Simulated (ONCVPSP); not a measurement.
# Gadolinium: generating and testing an ONCV potential

Task: generate the file, and judge it by its errors in other configurations, its logarithmic derivatives, its ghosts and its cutoff.

The numbers are computed with ONCVPSP 4.0.1 (PBEsol, scalar-relativistic, spin-unpolarised reference atom).

## (1) The design

Typed settings, in words:

```
element                 : gadolinium (Gd, Z = 64)
type                    : optimised norm-conserving Vanderbilt (ONCV)
frozen core             : [Kr]
valence charge          : 28
reference configuration : 4d10 4f7 5s2 5p6 5d1 (charge +2)
partial waves           : 5s: rc 1.70 bohr, ncon 4, nbas 7, qcut 6.1 1/bohr, 2 projectors, debl 1.1 Ha; 5p: rc 2.55 bohr, ncon 4, nbas 8, qcut 6.7 1/bohr, 2 projectors, debl 0.4 Ha; 4d+5d: rc 1.25 bohr, ncon 3, nbas 7, qcut 11.6 1/bohr, 2 projectors; 4f: rc 1.30 bohr, ncon 4, nbas 9, qcut 15.4 1/bohr, 1 projector
local potential         : polynomial inside 1.15 bohr (lpopt 5, dvloc0 3 Ha)
core correction         : polynomial model core, fcfact 0.2
```

The outer shells as boxes (Hund's rule for the drawing; the calculation is spin-unpolarised):

```
[Kr] core
4d [↑↓][↑↓][↑↓][↑↓][↑↓]
4f [↑ ][↑ ][↑ ][↑ ][↑ ][↑ ][↑ ]
5s [↑↓]
5p [↑↓][↑↓][↑↓]
5d [↑ ][  ][  ][  ][  ]
```

## (2) The generation run

Input file Gd.dat:

```
# ATOM AND REFERENCE CONFIGURATION
# atsym  z   nc   nv     iexc    psfile
  Gd 64.00    8    5  -116133      upf
#
#   n    l    f
    1    0    2.00
    2    0    2.00
    2    1    6.00
    3    0    2.00
    3    1    6.00
    3    2   10.00
    4    0    2.00
    4    1    6.00
    4    2   10.00
    4    3    7.00
    5    0    2.00
    5    1    6.00
    5    2    1.00
#
# PSEUDOPOTENTIAL AND OPTIMIZATION
# lmax
    3
#
#   l,   rc,      ep,       ncon, nbas, qcut
    0    1.70    0.00    4    7    6.10
    1    2.55    0.00    4    8    6.70
    2    1.25    0.00    3    7   11.60
    3    1.30    0.00    4    9   15.40
#
# LOCAL POTENTIAL
# lloc, lpopt,  rc(5),   dvloc0
    4    5    1.15    3.00
#
# VANDERBILT-KLEINMAN-BYLANDER PROJECTORs
# l, nproj, debl
    0    2    1.10
    1    2    0.40
    2    2    2.40
    3    1    2.60
#
# MODEL CORE CHARGE
# icmod, fcfact, rcfact
    1    0.20    0.00
#
# LOG DERIVATIVE ANALYSIS
# epsh1, epsh2, depsh
   -7.00    5.00    0.04
#
# OUTPUT GRID
# rlmax, drl
    6.00    0.01
#
# TEST CONFIGURATIONS
# ncnf
    4
# nvcnf
#   n    l    f
    6
    4    2   10.00
    4    3    7.00
    5    0    2.00
    5    1    6.00
    5    2    1.00
    6    0    2.00
#
    6
    4    2   10.00
    4    3    7.00
    5    0    2.00
    5    1    6.00
    5    2    1.00
    6    0    1.00
#
    5
    4    2   10.00
    4    3    7.00
    5    0    2.00
    5    1    6.00
    5    2    0.00
#
    6
    4    2   10.00
    4    3    7.00
    5    0    2.00
    5    1    6.00
    5    2    1.00
    6    0    1.50
#
```

Command:

```bash
$ oncvpsp.x < Gd.dat > Gd.out
```

The output, Gd.out (without the consistency checks and plot data):

```text
ONCVPSP  (Optimized Norm-Conservinng Vanderbilt PSeudopotential)
scalar-relativistic version 4.0.1

#   n    l    f        energy (Ha)
    1    0    2.00    -1.8410643E+03
    2    0    2.00    -3.0441909E+02
    2    1    6.00    -2.7097975E+02
    3    0    2.00    -6.7872875E+01
    3    1    6.00    -5.7515565E+01
    3    2   10.00    -4.3839592E+01
    4    0    2.00    -1.4066570E+01
    4    1    6.00    -1.0652179E+01
    4    2   10.00    -5.9303726E+00
    4    3    7.00    -8.2668839E-01
    5    0    2.00    -2.3352518E+00
    5    1    6.00    -1.5066404E+00
    5    2    1.00    -5.5634277E-01

Reference configufation results
  iterations    29
  all-electron total energy (Ha)   -1.12665878D+04

Begin loop to  construct optimized pseudo wave functions
and semi-local pseudopoentials for all angular momenta

WARNING wellstate: negative energy specified for n= 6 l=  0
WARNING scattering state with energy  0.25000000
WARNING will be used for the first projector

   Wellstate for l =  0  n =  7
     eigenvalue =   0.2500
     asymptotic potential =   0.7500
     half-point radius =  4.4814

Calculating optimized projector #   1

 for l=   0

    Fraction of norm inside rc  0.815093
    Optimizing pswf for qcut=   6.09 a_B^-1,  ecut=  18.57 Ha
    Residual kinetic energy error=  1.37D-04 Ha

    Energy error per electron        Cutoff
         Ha          eV             Ha
         0.01000     0.27211       12.75
         0.00100     0.02721       15.89
         0.00010     0.00272       20.89
         0.00001     0.00027       42.74

Calculating optimized projector #   2

 for l=   0

    Fraction of norm inside rc  0.043247
    Optimizing pswf for qcut=   6.09 a_B^-1,  ecut=  18.57 Ha
    Residual kinetic energy error=  9.15D-05 Ha

    Energy error per electron        Cutoff
         Ha          eV             Ha
         0.01000     0.27211       10.91
         0.00100     0.02721       15.11
         0.00010     0.00272       18.87
         0.00001     0.00027       39.04

WARNING wellstate: moderately localized bound state found for n= 6 l=  1
WARNING scattering state with energy  0.05000000
WARNING will be used for the first projector

   Wellstate for l =  1  n =  7
     eigenvalue =   0.0500
     asymptotic potential =   0.5500
     half-point radius =  7.0731

Calculating optimized projector #   1

 for l=   1

    Fraction of norm inside rc  0.951573
    Optimizing pswf for qcut=   6.71 a_B^-1,  ecut=  22.50 Ha
    Residual kinetic energy error=  5.28D-09 Ha

    Energy error per electron        Cutoff
         Ha          eV             Ha
         0.01000     0.27211        5.45
         0.00100     0.02721        7.04
         0.00010     0.00272        8.92
         0.00001     0.00027       13.53

Calculating optimized projector #   2

 for l=   1

    Fraction of norm inside rc  0.094993
    Optimizing pswf for qcut=   6.71 a_B^-1,  ecut=  22.50 Ha
    Residual kinetic energy error=  7.83D-09 Ha

    Energy error per electron        Cutoff
         Ha          eV             Ha
         0.01000     0.27211        4.56
         0.00100     0.02721        6.26
         0.00010     0.00272       11.95
         0.00001     0.00027       15.84

Calculating optimized projector #   1

 for l=   2

    Fraction of norm inside rc  0.982224
    Optimizing pswf for qcut=  11.60 a_B^-1,  ecut=  67.30 Ha
    Residual kinetic energy error=  3.50D-05 Ha

    Energy error per electron        Cutoff
         Ha          eV             Ha
         0.01000     0.27211       51.11
         0.00100     0.02721       58.21
         0.00010     0.00272       64.19
         0.00001     0.00027      134.88

Calculating optimized projector #   2

 for l=   2

    Fraction of norm inside rc  0.078534
    Optimizing pswf for qcut=  11.60 a_B^-1,  ecut=  67.30 Ha
    Residual kinetic energy error=  4.06D-05 Ha

    Energy error per electron        Cutoff
         Ha          eV             Ha
         0.01000     0.27211       46.88
         0.00100     0.02721       56.67
         0.00010     0.00272       64.25
         0.00001     0.00027      113.52

Calculating optimized projector #   1

 for l=   3

    Fraction of norm inside rc  0.851764
    Optimizing pswf for qcut=  15.41 a_B^-1,  ecut= 118.67 Ha
    Residual kinetic energy error=  9.92D-08 Ha

    Energy error per electron        Cutoff
         Ha          eV             Ha
         0.01000     0.27211       77.56
         0.00100     0.02721       89.21
         0.00010     0.00272       98.83
         0.00001     0.00027      105.95

Construct Vanderbilt / Kleinmman-Bylander projectors

B matrix Hermiticity error, ll=   0
   1   2   -2.5281E-04

  Orthonormal projector coefficients  1.2085E+01  1.4677E+00

B matrix Hermiticity error, ll=   1
   1   2   -1.0841E-04

  Orthonormal projector coefficients  6.6196E+00  7.8964E-01

B matrix Hermiticity error, ll=   2
   1   2    1.1827E-03

  Orthonormal projector coefficients -1.1916E+01 -4.2102E+00

Model core correction analysis
  based on d2Exc/dn_idn_j

d2excae - all-electron derivatives

   -3.111298D-02   -2.244214D-02   -6.828439D-03   -4.343346D-03
   -1.409728D-03
   -2.244221D-02   -2.025468D-02   -1.248365D-02   -9.399597D-03
   -3.923548D-03
   -6.828383D-03   -1.248019D-02   -2.545721D-02   -2.238040D-02
   -1.067154D-02
   -4.343384D-03   -9.398137D-03   -2.239800D-02   -2.251677D-02
   -1.409157D-02
   -1.409953D-03   -3.961698D-03   -1.081481D-02   -1.435801D-02
   -1.473020D-02

d2excps - pseudofunction derivatives with no core correction

   -4.309903D-02   -3.200200D-02   -9.032773D-03   -6.883894D-03
   -2.042987D-03
   -3.200223D-02   -2.701900D-02   -1.446606D-02   -1.155878D-02
   -4.343789D-03
   -9.032763D-03   -1.446260D-02   -2.579492D-02   -2.217494D-02
   -1.081993D-02
   -6.883985D-03   -1.155737D-02   -2.219264D-02   -2.131466D-02
   -1.373217D-02
   -2.043238D-03   -4.381946D-03   -1.096321D-02   -1.399855D-02
   -1.489986D-02

rms 2nd derivative error    4.075038E-03

Polynomial model core charge

d2excps - pseudofunction derivatives with core correction

   -3.213099D-02   -2.488818D-02   -7.939340D-03   -5.936596D-03
   -1.493018D-03
   -2.488825D-02   -2.199665D-02   -1.347472D-02   -1.077002D-02
   -4.031408D-03
   -7.939304D-03   -1.347127D-02   -2.519315D-02   -2.176774D-02
   -1.076859D-02
   -5.936652D-03   -1.076860D-02   -2.178542D-02   -2.103875D-02
   -1.369300D-02
   -1.493242D-03   -4.069559D-03   -1.091186D-02   -1.395937D-02
   -1.486911D-02

rms 2nd derivative error    1.143692E-03

Pseudoatom total energy -375.448063

Diagnostic tests using Vanderbilt-Kleinman-Bylander pseudopotentials
  1 or more projectors used as specified by nproj input data

   l    rcore       rmatch      e in        delta e   norm test  slope test

   0   1.7046704   1.7564278  -2.3352518  -0.0000063   1.0001224   1.0001307
   0   1.7046704   1.7564278   0.2500000  -0.0000025   1.0006372   1.0006372

   1   2.5603722   2.6381106  -1.5066404   0.0000001   1.0000938   1.0000932
   1   2.5603722   2.6381106   0.0500000   0.0000075   1.0001218   1.0001218

   2   1.2564447   1.2945931  -5.9303726  -0.0000375   1.0004812   1.0004769
   2   1.2564447   1.2945931  -0.5563428   0.0000217   1.0000576   1.0001224

   3   1.3023607   1.3419032  -0.8266884   0.0000034   1.0000044   0.9999998

 Testing for bound ghosts
   n   l    E NL Schr. Eq   E Basis Diag.   E Cutoff

   1   0       -2.335258       -2.335247     65.05

   2   1       -1.506640       -1.506634     46.49

   3   2       -5.930410       -5.930366    165.57
   4   2       -0.556321       -0.464016    165.57

   4   3       -0.826685       -0.825497    229.40

 Testing for highly-localized positive-energy ghosts
       l    <radius>/rc     E Basis Diag.   E Cutoff

       0        0.195313        0.706124     65.05  WARNING - GHOST(+)

       1        0.994747        4.478199     46.49  WARNING - GHOST(+)

Test configuration 0

   n   l     f        eae           eps        diff
   1   0  2.0000-1841.06429095
   2   0  2.0000 -304.41909003
   2   1  6.0000 -270.97975132
   3   0  2.0000  -67.87287463
   3   1  6.0000  -57.51556492
   3   2 10.0000  -43.83959172
   4   0  2.0000  -14.06657003
   4   1  6.0000  -10.65217943
   4   2 10.0000   -5.93037262   -5.93041013   -3.75D-05
   4   3  7.0000   -0.82668839   -0.82668500    3.39D-06
   5   0  2.0000   -2.33525183   -2.33525811   -6.28D-06
   5   1  6.0000   -1.50664037   -1.50664027    1.03D-07
   5   2  1.0000   -0.55634277   -0.55632103    2.17D-05

    Total energies and differences
      AE_ref= -1.12665878D+04  AE_tst= -1.12665878D+04  dif=  0.00D+00
      PS_ref= -3.75448063D+02  PS_tst= -3.75448063D+02  dif=  1.58D-10
      PSP excitation error= -1.58D-10

Test configuration 1

   n   l     f        eae           eps        diff
   1   0  2.0000-1840.55421972
   2   0  2.0000 -303.91189634
   2   1  6.0000 -270.47236831
   3   0  2.0000  -67.36687445
   3   1  6.0000  -57.00953919
   3   2 10.0000  -43.33354473
   4   0  2.0000  -13.56030274
   4   1  6.0000  -10.14583502
   4   2 10.0000   -5.42402273   -5.42452270   -5.00D-04
   4   3  7.0000   -0.32090848   -0.32100836   -9.99D-05
   5   0  2.0000   -1.82886041   -1.82873128    1.29D-04
   5   1  6.0000   -1.00234872   -1.00232959    1.91D-05
   5   2  1.0000   -0.09388833   -0.09389053   -2.19D-06
   6   0  2.0000   -0.15246385   -0.15246050    3.35D-06

    Total energies and differences
      AE_ref= -1.12665878D+04  AE_tst= -1.12672757D+04  dif= -6.88D-01
      PS_ref= -3.75448063D+02  PS_tst= -3.76136216D+02  dif= -6.88D-01
      PSP excitation error=  1.86D-04

Test configuration 2

   n   l     f        eae           eps        diff
   1   0  2.0000-1840.78921676
   2   0  2.0000 -304.14575020
   2   1  6.0000 -270.70629258
   3   0  2.0000  -67.60039839
   3   1  6.0000  -57.24307135
   3   2 10.0000  -43.56706461
   4   0  2.0000  -13.79391505
   4   1  6.0000  -10.37946478
   4   2 10.0000   -5.65763261   -5.65795776   -3.25D-04
   4   3  7.0000   -0.55436246   -0.55442770   -6.52D-05
   5   0  2.0000   -2.06258721   -2.06252982    5.74D-05
   5   1  6.0000   -1.23573325   -1.23573810   -4.85D-06
   5   2  1.0000   -0.30995703   -0.30995133    5.70D-06
   6   0  1.0000   -0.34166530   -0.34166698   -1.68D-06

    Total energies and differences
      AE_ref= -1.12665878D+04  AE_tst= -1.12670305D+04  dif= -4.43D-01
      PS_ref= -3.75448063D+02  PS_tst= -3.75890878D+02  dif= -4.43D-01
      PSP excitation error=  1.23D-04

Test configuration 3

   n   l     f        eae           eps        diff
   1   0  2.0000-1841.48125583
   2   0  2.0000 -304.83811028
   2   1  6.0000 -271.39885983
   3   0  2.0000  -68.28726683
   3   1  6.0000  -57.93001612
   3   2 10.0000  -44.25480413
   4   0  2.0000  -14.48092876
   4   1  6.0000  -11.06690527
   4   2 10.0000   -6.34576070   -6.34593041   -1.70D-04
   4   3  7.0000   -1.24011664   -1.24002174    9.49D-05
   5   0  2.0000   -2.74646710   -2.74571322    7.54D-04
   5   1  6.0000   -1.90659129   -1.90617888    4.12D-04

    Total energies and differences
      AE_ref= -1.12665878D+04  AE_tst= -1.12658604D+04  dif=  7.27D-01
      PS_ref= -3.75448063D+02  PS_tst= -3.74720632D+02  dif=  7.27D-01
      PSP excitation error= -7.16D-05

Test configuration 4

   n   l     f        eae           eps        diff
   1   0  2.0000-1840.66606497
   2   0  2.0000 -304.02323901
   2   1  6.0000 -270.58374026
   3   0  2.0000  -67.47811549
   3   1  6.0000  -57.12078324
   3   2 10.0000  -43.44477720
   4   0  2.0000  -13.67158043
   4   1  6.0000  -10.25711688
   4   2 10.0000   -5.53529009   -5.53571418   -4.24D-04
   4   3  7.0000   -0.43212597   -0.43221130   -8.53D-05
   5   0  2.0000   -1.94020576   -1.94011287    9.29D-05
   5   1  6.0000   -1.11365564   -1.11365024    5.40D-06
   5   2  1.0000   -0.19747614   -0.19747500    1.13D-06
   6   0  1.5000   -0.24448046   -0.24447910    1.37D-06

    Total energies and differences
      AE_ref= -1.12665878D+04  AE_tst= -1.12671768D+04  dif= -5.89D-01
      PS_ref= -3.75448063D+02  PS_tst= -3.76037243D+02  dif= -5.89D-01
      PSP excitation error=  1.62D-04
```

Run time: 6.9 s. Hardware: 1 thread of AMD EPYC 7R13, shared host.

The projector energies used in the s channel were -2.335, 0.250 Ha; the program set a typed value aside. The projector energies used in the p channel were -1.507, 0.050 Ha; the program set a typed value aside.

All-electron and pseudo partial waves u(r) = r·R(r), from the program's wave files:

| r (bohr) | 4f AE | 4f PS |
| --- | --- | --- |
| 0.128 | 0.1465 | 0.0129 |
| 0.255 | 0.5852 | 0.1596 |
| 0.382 | 0.9306 | 0.5449 |
| 0.510 | 1.0734 | 1.0056 |
| 0.638 | 1.0706 | 1.2461 |
| 0.765 | 0.9961 | 1.1883 |
| 0.893 | 0.8940 | 0.9897 |
| 1.020 | 0.7884 | 0.8124 |
| 1.148 | 0.6880 | 0.6899 |
| 1.275 | 0.5978 | 0.5978 |
| 1.402 | 0.5180 | 0.5180 |
| 1.530 | 0.4478 | 0.4478 |
| 1.658 | 0.3869 | 0.3869 |
| 1.785 | 0.3347 | 0.3347 |
| 1.912 | 0.2897 | 0.2897 |
| 2.040 | 0.2505 | 0.2505 |
| 2.168 | 0.2168 | 0.2168 |
| 2.295 | 0.1879 | 0.1879 |
| 2.422 | 0.1629 | 0.1629 |
| 2.550 | 0.1412 | 0.1412 |
| 2.678 | 0.1224 | 0.1224 |
| 2.805 | 0.1062 | 0.1063 |
| 2.932 | 0.0923 | 0.0923 |
| 3.060 | 0.0801 | 0.0801 |
| 3.188 | 0.0696 | 0.0696 |
| 3.315 | 0.0605 | 0.0605 |

Densities times 4π (e/bohr³); a dash where the program caps the true core:

| r (bohr) | pseudo valence | true core | model core |
| --- | --- | --- | --- |
| 0.128 | 1.74 | – | 129 |
| 0.382 | 60.77 | 176.9 | 99.01 |
| 0.638 | 81.11 | 38.7 | 35.77 |
| 0.893 | 25.51 | 4.915 | 4.915 |
| 1.148 | 8.873 | 0.4609 | 0.4609 |
| 1.402 | 4.643 | 0.04002 | 0.04002 |
| 1.658 | 2.452 | 0.00332 | 0.00332 |
| 1.912 | 1.246 | 0.000279 | 0.000279 |
| 2.168 | 0.6096 | 2.324e-05 | 2.324e-05 |
| 2.422 | 0.2979 | 1.986e-06 | 1.986e-06 |
| 2.678 | 0.1471 | 2e-07 | 2e-07 |
| 2.932 | 0.07523 | 0 | 0 |
| 3.188 | 0.03967 | 0 | 0 |

## (3) The configuration tests of the same run

The tests as a table, with energies relative to 4d10 4f7 5s2 5p6 5d1.

```tsv
valence configuration	charge	ΔE all-electron (eV)	error AE − PS (meV)
4d10 4f7 5s2 5p6 5d1 6s2	0	-18.721	+5.1
4d10 4f7 5s2 5p6 5d1 6s1	+1	-12.046	+3.3
4d10 4f7 5s2 5p6 5d0	+3	19.792	-1.9
4d10 4f7 5s2 5p6 5d1 6s1.5	+0.5	-16.028	+4.4
```

## (4) Scattering by logarithmic derivatives

Taken from the files of the generation run. The phase is arctan(r·R′/R) of the radial function R, unwrapped, with energies in Ha. A pole is an energy at which the radial function vanishes at the test radius. The pseudo phase is shifted by a multiple of π to meet the all-electron one at the reference energy. Levels narrower than the energy grid can be missing from the poles. The last column is the largest difference on the grid between −0.5 and +0.5 Ha.

| channel | radius (bohr) | reference (Ha) | poles AE | poles PS | window around the reference with phases within 0.05 rad (Ha) | largest difference near zero (rad) |
| --- | --- | --- | --- | --- | --- | --- |
| s | 1.73 | -2.34 | -1.23 | -1.23, 0.72 | below 0.7 | 0.000 |
| p | 2.59 | -1.51 | -1.34, 2.32 | -1.34, 2.26, 4.56 | below 3.2 | 0.000 |
| d | 1.27 | -0.56 | -5.63 | -5.63 | the whole range | 0.001 |
| f | 1.32 | -0.83 | -0.17 | -0.14 | below 1.0 | 0.026 |

Phases (rad) along the scan:

| E (Ha) | f AE | f PS | s AE | s PS |
| --- | --- | --- | --- | --- |
| -6.96 | 1.311 | 1.313 | 1.327 | 1.326 |
| -6.32 | 1.293 | 1.296 | 1.299 | 1.298 |
| -5.68 | 1.271 | 1.275 | 1.259 | 1.259 |
| -5.04 | 1.244 | 1.248 | 1.197 | 1.197 |
| -4.40 | 1.208 | 1.214 | 1.083 | 1.082 |
| -3.76 | 1.157 | 1.165 | 0.801 | 0.801 |
| -3.12 | 1.076 | 1.088 | -0.178 | -0.178 |
| -2.48 | 0.924 | 0.943 | -1.157 | -1.157 |
| -1.84 | 0.525 | 0.558 | -1.446 | -1.446 |
| -1.20 | -0.650 | -0.638 | -1.575 | -1.575 |
| -0.56 | -1.391 | -1.389 | -1.661 | -1.661 |
| 0.08 | -1.649 | -1.633 | -1.740 | -1.740 |
| 0.72 | -1.808 | -1.770 | -1.834 | -4.970 |
| 1.36 | -1.964 | -1.887 | -1.984 | -5.125 |
| 2.00 | -2.181 | -2.017 | -2.309 | -5.447 |
| 2.64 | -2.564 | -2.198 | -3.160 | -6.293 |
| 3.28 | -3.219 | -2.486 | -4.007 | -7.145 |
| 3.92 | -3.833 | -2.950 | -4.325 | -7.466 |
| 4.56 | -4.168 | -3.505 | -4.465 | -7.607 |

## (5) Convergence and ghost test

From the same output: the cutoffs (Ha) at which the residual kinetic energy of the hardest occupied pseudo-wave falls to 1 and 0.1 mHa per electron are 89 Ha and 99 Ha.

The program's own ghost test: no bound ghost flagged; GHOST(+) flagged for s at 19.2 eV, p at 121.9 eV.

Cutoff (Ha) at which the first wave of each channel reaches a given error (Ha per electron):

| error | s | p | d | f |
| --- | --- | --- | --- | --- |
| 1.0e-02 | 12.7 | 5.5 | 51.1 | 77.6 |
| 3.2e-03 | 14.4 | 6.3 | 55.0 | 83.7 |
| 1.0e-03 | 15.9 | 7.0 | 58.2 | 89.2 |
| 3.2e-04 | 17.4 | 7.8 | 61.3 | 94.0 |
| 1.0e-04 | 20.9 | 8.9 | 64.2 | 98.8 |
| 3.2e-05 | 37.1 | 10.1 | 70.5 | 102.6 |
| 1.0e-05 | 42.7 | 13.5 | 134.9 | 106.0 |

## (6) Summary of results

| quantity | value |
| --- | --- |
| cutoffs for 1 and 0.1 mHa per electron, occupied waves | 89 Ha and 99 Ha |
| bound ghosts | none found |
| GHOST(+) flags | s at 19 eV, p at 122 eV |
| largest test error (AE − PS) | +5.1 meV, for 4d10 4f7 5s2 5p6 5d1 6s2 |
| largest phase difference near zero energy, channels read | 0.026 rad |
| rms error of d²Exc/dn², without and with the model core | 4.08 and 1.14 mHa |
| projector energies reset by the program | s: -2.335, 0.250 Ha; p: -1.507, 0.050 Ha |

What this shows: The worst unpolarised test, 4d10 4f7 5s2 5p6 5d1 6s2, is off by 5.1 meV on 18.7 eV; by total energies transferability rates as good. The potential is very hard: the looser tolerance needs 89 Ha. At the looser tolerance the 4f wave is the slowest; 4d needs 58 Ha. No bound ghost shows below the valence levels. Near zero energy the phases of the channels with partial waves agree within 0.026 rad. The pseudo curves have a pole with no partner nearby in the atom's: s at 0.72 Ha. At positive energy that is a spurious or a displaced resonance. The program also flags highly localised states, GHOST(+) (s, p). All of this concerns the isolated atom, not yet a solid.
